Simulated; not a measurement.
# CaTi2O6: the cost of one run

Computed with an electronic-structure code (DFT PBE, scalar-relativistic, plane waves, PAW, unless a step's input says otherwise).

## (1) Starting point

Symmetry: P-31m, No. 162, trigonal system. The conventional cell has a = 5.197 Å, b = 5.197 Å, c = 4.986 Å, α = 90.00°, β = 90.00°, γ = 120.00°. Ca (site symmetry -3m) has 6 O at 2.37 Å as nearest neighbours. Ti (site symmetry 32) is surrounded by 6 O at 1.97 Å. O (site symmetry m) has 2 Ti at 1.97 Å and 1 Ca at 2.37 Å as nearest neighbours.

As a file:

```cif
data_structure
_symmetry_space_group_name_H-M 'P-31m'
_symmetry_Int_Tables_number 162
_cell_length_a 5.1967
_cell_length_b 5.1967
_cell_length_c 4.9864
_cell_angle_alpha 90.000
_cell_angle_beta 90.000
_cell_angle_gamma 120.000
_cell_volume 116.62
loop_
_atom_site_label
_atom_site_type_symbol
_atom_site_symmetry_multiplicity
_atom_site_Wyckoff_symbol
_atom_site_fract_x
_atom_site_fract_y
_atom_site_fract_z
_atom_site_occupancy
Ca1 Ca 1 a 0.00000 0.00000 0.00000 1
Ti1 Ti 2 d 0.33333 0.66667 0.50000 1
O1 O 6 k 0.36253 0.36253 0.71127 1
```

(A quick probe on a coarse mesh, which set the mesh and smearing, is not shown.)

## (3) Relaxing cell and atoms

File input.yaml:

```yaml
crystal:
  lattice:
    - [5.196697581, 0.0, 0.0]
    - [-2.5983487905, 4.5004721209, 0.0]
    - [0.0, 0.0, 4.986358]
  atoms:
    - { symbol: Ca, position: [0.0, 0.0, 0.0] }
    - { symbol: Ti, position: [0.33333333, 0.66666667, 0.5] }
    - { symbol: Ti, position: [0.66666667, 0.33333333, 0.5] }
    - { symbol: O, position: [0.362534, 0.362534, 0.711265] }
    - { symbol: O, position: [0.637466, 0.0, 0.711265] }
    - { symbol: O, position: [0.0, 0.637466, 0.711265] }
    - { symbol: O, position: [0.637466, 0.637466, 0.288735] }
    - { symbol: O, position: [0.0, 0.362534, 0.288735] }
    - { symbol: O, position: [0.362534, 0.0, 0.288735] }
basis:
  ecutwfc: 420
kpoints:
  mp_grid: { grid: [12, 12, 8] }
hamiltonian:
  xc: pbe
scf:
  occupations: { method: gaussian, width: 0.1 }
output:
  forces: true
  stress: true
  eigenvalues: true
relax:
  adjacent_minimum: "off"
  f_tol: 0.01
  max_steps: 80
  cell: { stress_tol: 0.05 }
```

On the command line:

```bash
dft run input.yaml --threads 1 --pin off --max-ram 2560MiB --backend cpu --events-out ev --progress --plain --runs-dir out
```

Q: Estimate wall time and peak memory on 1 thread of Arm Neoverse N1, shared host.

About 4.9 min, with a peak of 0.72 GiB.
